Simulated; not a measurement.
# CdO: the cost of one run

Computed with an electronic-structure code (DFT PBE, scalar-relativistic, plane waves, PAW, unless a step's input says otherwise).

### Step 1. Starting point

The structure is hexagonal, space group P6_3mc (No. 186). Conventional cell: a = 3.646 Å, b = 3.646 Å, c = 11.756 Å, α = 90.00°, β = 90.00°, γ = 120.00°. Cd (site symmetry 3m) is surrounded by 4 O at 2.22 Å. Cd (site symmetry 3m) is surrounded by 4 O at 2.22 to 2.23 Å. Around O (site symmetry 3m) lie 4 Cd at 2.22 Å. O (site symmetry 3m) is surrounded by 4 Cd at 2.22 to 2.23 Å.

As a file:

```
CELL_PARAMETERS angstrom
3.64597 0.00000 0.00000
-1.82299 3.15750 0.00000
0.00000 0.00000 11.75587
ATOMIC_POSITIONS crystal
Cd 0.66667 0.33333 0.84467
Cd 0.33333 0.66667 0.34467
Cd 0.00000 0.00000 0.59494
Cd 0.00000 0.00000 0.09494
O 0.66667 0.33333 0.65542
O 0.33333 0.66667 0.15542
O 0.00000 0.00000 0.40497
O 0.00000 0.00000 0.90497
```

The cell was relaxed beforehand at this level, from a generated guess; it is a trial structure. At a tolerance of 0.05 Å it has space group P6_3mc (No. 186); it has 16.92 Å³/atom, an uncorrected energy of -1.00 eV/atom over the elements.

### Step 2. Bands, states and charges

Input file input.yaml:

```yaml
crystal:
  lattice:
    - [3.6459722308, 0.0, 0.0]
    - [-1.8229861154, 3.1575045733, 0.0]
    - [0.0, 0.0, 11.7558719]
  atoms:
    - { symbol: Cd, position: [0.6666666667, 0.3333333333, 0.844667] }
    - { symbol: Cd, position: [0.3333333333, 0.6666666667, 0.344667] }
    - { symbol: Cd, position: [0.0, 0.0, 0.594944] }
    - { symbol: Cd, position: [0.0, 0.0, 0.094944] }
    - { symbol: O, position: [0.6666666667, 0.3333333333, 0.655421] }
    - { symbol: O, position: [0.3333333333, 0.6666666667, 0.155421] }
    - { symbol: O, position: [0.0, 0.0, 0.404968] }
    - { symbol: O, position: [0.0, 0.0, 0.904968] }
basis:
  ecutwfc: 420
kpoints:
  mp_grid: { grid: [12, 12, 4] }
  band_path:
    path:
      - [[0.0, 0.0, 0.0], [0.5, 0.0, 0.0], [0.33333333, 0.33333333, 0.0], [0.0, 0.0, 0.0], [0.0, 0.0, 0.5], [0.5, 0.0, 0.5], [0.33333333, 0.33333333, 0.5], [0.0, 0.0, 0.5]]
      - [[0.5, 0.0, 0.5], [0.5, 0.0, 0.0]]
      - [[0.33333333, 0.33333333, 0.5], [0.33333333, 0.33333333, 0.0]]
    npoints: 14
hamiltonian:
  xc: pbe
scf:
  occupations: { method: gaussian, width: 0.1 }
  n_extra_bands: 20
output:
  forces: true
  stress: true
  eigenvalues: true
  populations: true
  dos: { projected: true, de: 0.02, nscf_kmesh: { grid: [15, 15, 5] } }
  bader: true
  write_density: true
  write_potential: true
  elf: true
  volumetric_format: npy
```

Started as:

```bash
$ dft run input.yaml --threads 4 --pin off --max-ram 8192MiB --backend cpu --events-out ev --progress --plain --runs-dir out
```

**Question.** How long does this run take on 4 threads of Arm Neoverse V2, shared host, and how much memory does it need?

About 64 s, with a peak of 1.1 GiB.
